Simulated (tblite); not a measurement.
# C2H5NSi (SMILES C#C[SiH2]N): GFN1-xTB

What is the vertical singlet–triplet gap of C2H5NSi at GFN1-xTB? 

Program for the calculation: tblite 0.8.0.

17 further runs of the same task are left out: 17 set aside as unsound or not needed.

## (1) The structure to begin with

C2H5NSi: 9 atoms, total charge 0, spin state singlet. SMILES: `C#C[SiH2]N`. Geometry: relaxed at GFN2-xTB. This is one conformer, not always the lowest.

Bond lengths: C1–C2 1.203 Å, C2–Si3 1.860 Å, Si3–N4 1.725 Å, C1–H5 1.053 Å, Si3–H6 1.464 Å, Si3–H7 1.464 Å, N4–H8 1.008 Å, N4–H9 1.007 Å. Some angles: C1–C2–Si3 178.9°, C2–Si3–N4 114.6°, C2–C1–H5 179.6°, C2–Si3–H6 108.0°, C2–Si3–H7 107.8°, N4–Si3–H6 105.7°, N4–Si3–H7 105.7°, Si3–N4–H8 118.9°, Si3–N4–H9 119.1°, H6–Si3–H7 115.3°.

## (2) Energy and forces at GFN1-xTB

File start.xyz:

```xyz
9

C      0.046260     0.632970    -2.345370
C      0.226950     0.489940    -1.165130
Si     0.492630     0.234930     0.658550
N     -0.611970    -0.863820     1.397840
H     -0.111950     0.765460    -3.377990
H      0.283650     1.518740     1.329390
H      1.819890    -0.355340     0.838390
H     -0.573840    -1.837900     1.142950
H     -1.571630    -0.584990     1.521360
```

File run.py:

```python
import json
import numpy as np
from tblite.interface import Calculator
from tblite.interface import symbols_to_numbers

symbols = list(map(str, np.loadtxt("start.xyz", skiprows=2, usecols=0, dtype=str, ndmin=1)))
numbers = np.array(symbols_to_numbers(symbols))
positions = np.loadtxt("start.xyz", skiprows=2, usecols=(1, 2, 3), ndmin=2) / 0.5291772

calc = Calculator("GFN1-xTB", numbers, positions, charge=0, uhf=0)
calc.set("accuracy", 0.1)
calc.add("spin-polarization", 1.0)
wfn = calc.singlepoint()

print(f"total energy: {wfn.get('energy'):.8f} Eh")
eps = np.atleast_2d(wfn.get("orbital-energies")) * 27.211386
occ = np.atleast_2d(wfn.get("orbital-occupations"))
filled = occ.sum(axis=0) if eps.shape[0] == 1 else occ[0]
homo = np.nonzero(filled > 0.5)[0].max()
print("  MO   occupation   energy/eV")
for i in range(max(0, homo - 4), min(eps.shape[1], homo + 5)):
    print(f"{i + 1:4d} {filled[i]:10.4f} {eps[0, i]:12.4f}")
mu = wfn.get("dipole") * 2.541746
print(f"dipole: {np.linalg.norm(mu):.4f} D, components " + " ".join(f"{c:.4f}" for c in mu))
q = wfn.get("charges")
g = wfn.get("gradient")
print("atom     charge      dE/dx        dE/dy        dE/dz   (Eh/bohr)")
for i, s in enumerate(symbols):
    print(f"{s:<2}{i + 1:<3} {q[i]:9.4f} {g[i, 0]:12.7f} {g[i, 1]:12.7f} {g[i, 2]:12.7f}")
print(f"gradient norm {np.linalg.norm(g):.6f} Eh/bohr")
out = {k: np.asarray(wfn.get(k)).tolist() for k in ("energy", "gradient", "charges", "dipole", "orbital-energies", "orbital-occupations")}
out.update(symbols=symbols, positions=(positions * 0.529177210903).tolist())
json.dump(out, open("results.json", "w"))
```

Launch:

```
python run.py
```

Standard output:

```text
------------------------------------------------------------
  cycle        total energy    energy error   density error
------------------------------------------------------------
      1     -11.91948009274  -1.2131556E+01   4.2583290E-01
      2     -11.95673980376  -3.7259711E-02   2.3527448E-01
      3     -11.95711469348  -3.7488972E-04   5.2513565E-02
      4     -11.95812889989  -1.0142064E-03   1.5379281E-02
      5     -11.95856542296  -4.3652307E-04   3.8426327E-03
      6     -11.95858299420  -1.7571241E-05   3.4165602E-04
      7     -11.95858312404  -1.2983423E-07   1.1625757E-04
      8     -11.95858312938  -5.3421427E-09   4.9066817E-05
      9     -11.95858313887  -9.4936965E-09   1.2512966E-05
     10     -11.95858313936  -4.9068838E-10   4.4467586E-06
     11     -11.95858313944  -7.7093887E-11   4.3619462E-07
------------------------------------------------------------

 total:                                   0.010 sec
total energy: -11.95858314 Eh
  MO   occupation   energy/eV
   7     1.0000     -12.6868
   8     1.0000     -12.6673
   9     1.0000     -12.3278
  10     1.0000     -12.1212
  11     1.0000     -11.4617
  12     0.0000      -6.4158
  13     0.0000      -6.3686
  14     0.0000      -4.2567
  15     0.0000      -3.0943
dipole: 2.0791 D, components -1.6162 -1.0997 -0.7080
atom     charge      dE/dx        dE/dy        dE/dz   (Eh/bohr)
C 1     -0.0398    0.0021267   -0.0017467    0.0130155
C 2     -0.1058   -0.0042160    0.0024900   -0.0229092
Si3      0.2879   -0.0035844   -0.0021673   -0.0025615
N 4     -0.4890   -0.0040368   -0.0066519    0.0128387
H 5      0.0510    0.0009902   -0.0006325    0.0061347
H 6     -0.0676   -0.0023223    0.0052485    0.0027974
H 7     -0.0675    0.0050729   -0.0038146    0.0004987
H 8      0.2153    0.0026073    0.0039320   -0.0048964
H 9      0.2154    0.0033622    0.0033426   -0.0049178
gradient norm 0.034474 Eh/bohr
```

It took 0.21 s on 1 thread of Intel Xeon at 2.70GHz, shared host.

## (3) The triplet at the same level

File script.py:

```python
import json
import numpy as np
from tblite.interface import Calculator

symbols = ["C", "C", "Si", "N", "H", "H", "H", "H", "H"]
numbers = np.array([6, 6, 14, 7, 1, 1, 1, 1, 1])
positions = np.array([  # bohr
    [0.087419, 1.196140, -4.432107],
    [0.428873, 0.925852, -2.201777],
    [0.930936, 0.443953, 1.244479],
    [-1.156456, -1.632383, 2.641535],
    [-0.211555, 1.446510, -6.383476],
    [0.536021, 2.870003, 2.512183],
    [3.439094, -0.671495, 1.584327],
    [-1.084400, -3.473128, 2.159862],
    [-2.969950, -1.105471, 2.874954],
])

xtb = Calculator("GFN1-xTB", numbers, positions, charge=0, uhf=2)
xtb.set("accuracy", 0.1)
xtb.add("spin-polarization", 1.0)
wfn = xtb.singlepoint()

print(f"Energy: {wfn.get('energy'):.8f} Eh")
eps = np.atleast_2d(wfn.get("orbital-energies")) * 27.211386
occ = np.atleast_2d(wfn.get("orbital-occupations"))
filled = occ.sum(axis=0) if eps.shape[0] == 1 else occ[0]
homo = np.nonzero(filled > 0.5)[0].max()
print("  MO   occupation   energy/eV")
for i in range(max(0, homo - 4), min(eps.shape[1], homo + 5)):
    print(f"{i + 1:4d} {filled[i]:10.4f} {eps[0, i]:12.4f}")
mu = wfn.get("dipole") * 2.541746
print(f"dipole: {np.linalg.norm(mu):.4f} D, components " + " ".join(f"{c:.4f}" for c in mu))
q = wfn.get("charges")
g = wfn.get("gradient")
print("atom     charge      dE/dx        dE/dy        dE/dz   (Eh/bohr)")
for i, s in enumerate(symbols):
    print(f"{s:<2}{i + 1:<3} {q[i]:9.4f} {g[i, 0]:12.7f} {g[i, 1]:12.7f} {g[i, 2]:12.7f}")
print(f"gradient norm {np.linalg.norm(g):.6f} Eh/bohr")
out = {k: np.asarray(wfn.get(k)).tolist() for k in ("energy", "gradient", "charges", "dipole", "orbital-energies", "orbital-occupations")}
out.update(symbols=symbols, positions=(positions * 0.529177210903).tolist())
json.dump(out, open("results.json", "w"))
```

Launch:

```
python script.py
```

Standard output:

```text
------------------------------------------------------------
  cycle        total energy    energy error   density error
------------------------------------------------------------
      1     -11.71899804279  -1.1931074E+01   4.6437839E-01
      2     -11.71067905269   8.3189901E-03   2.7722339E-01
      3     -11.63276064128   7.7918411E-02   1.9402949E-01
      4     -11.70640383748  -7.3643196E-02   1.1054195E-01
      5     -11.74906587122  -4.2662034E-02   7.7893212E-02
      6     -11.75723491527  -8.1690440E-03   5.9849382E-02
      7     -11.76471306538  -7.4781501E-03   3.0814030E-02
      8     -11.76723725417  -2.5241888E-03   1.1433075E-02
      9     -11.76750095331  -2.6369913E-04   3.2424517E-03
     10     -11.76749801447   2.9388367E-06   2.2983323E-03
     11     -11.76751516659  -1.7152122E-05   2.7303039E-04
     12     -11.76751496122   2.0537540E-07   4.0252373E-04
     13     -11.76751527671  -3.1549732E-07   1.1685951E-04
     14     -11.76751531305  -3.6336411E-08   5.3682808E-05
     15     -11.76751531554  -2.4924098E-09   4.6273873E-05
     16     -11.76751532093  -5.3865463E-09   1.7688008E-05
     17     -11.76751532166  -7.3083051E-10   4.5004495E-06
     18     -11.76751532171  -5.1246118E-11   1.4396846E-06
------------------------------------------------------------

 total:                                   0.013 sec
Energy: -11.76751532 Eh
  MO   occupation   energy/eV
   8     1.0000     -12.8160
   9     1.0000     -12.4929
  10     1.0000     -12.2138
  11     1.0000     -12.1836
  12     0.8311      -6.5870
  13     0.1689      -6.5046
  14     0.0000      -4.2979
  15     0.0000      -3.3481
  16     0.0000      -3.0409
dipole: 3.7686 D, components -2.6696 -2.4404 1.0584
atom     charge      dE/dx        dE/dy        dE/dz   (Eh/bohr)
C 1     -0.0727    0.0319890   -0.0194127    0.1855425
C 2     -0.0899   -0.0340423    0.0284679   -0.2246089
Si3      0.2036   -0.0192123   -0.0272714    0.0442706
N 4     -0.3874    0.0125199    0.0104818   -0.0010510
H 5      0.0490   -0.0014815   -0.0029785    0.0059861
H 6     -0.0654   -0.0010196    0.0059558    0.0001972
H 7     -0.0640    0.0054566   -0.0019989   -0.0017998
H 8      0.2130    0.0020500    0.0041921   -0.0038525
H 9      0.2138    0.0037403    0.0025638   -0.0046842
gradient norm 0.302960 Eh/bohr
```

Wall time 0.29 s (1 thread of Intel Xeon at 2.70GHz, shared host).

## (4) Summary of results

At GFN1-xTB:

| quantity | value |
| --- | --- |
| singlet: total energy | -11.95858 Eh |
| singlet: dipole moment | 2.08 D |
| singlet: HOMO energy | -11.46 eV |
| singlet: LUMO energy | -6.42 eV |
| singlet: HOMO–LUMO gap | 5.05 eV |
| singlet: largest force on an atom | 1.205 eV/Å |
| triplet: total energy | -11.76752 Eh |
| triplet: dipole moment | 3.77 D |
| triplet: HOMO energy (as the program lists it) | -6.59 eV |
| triplet: LUMO energy (as the program lists it) | -6.50 eV |
| triplet: largest force on an atom | 11.773 eV/Å |
| vertical energy of the triplet above the singlet | 5.199 eV |

At this shape the triplet lies 5.20 eV (502 kJ/mol) above the singlet. The largest force (singlet) is 1.20 eV/Å: the shape isn't a stationary point for this species at this level. Mulliken charges (triplet) run from -0.39 on N4 to +0.21 on H9.
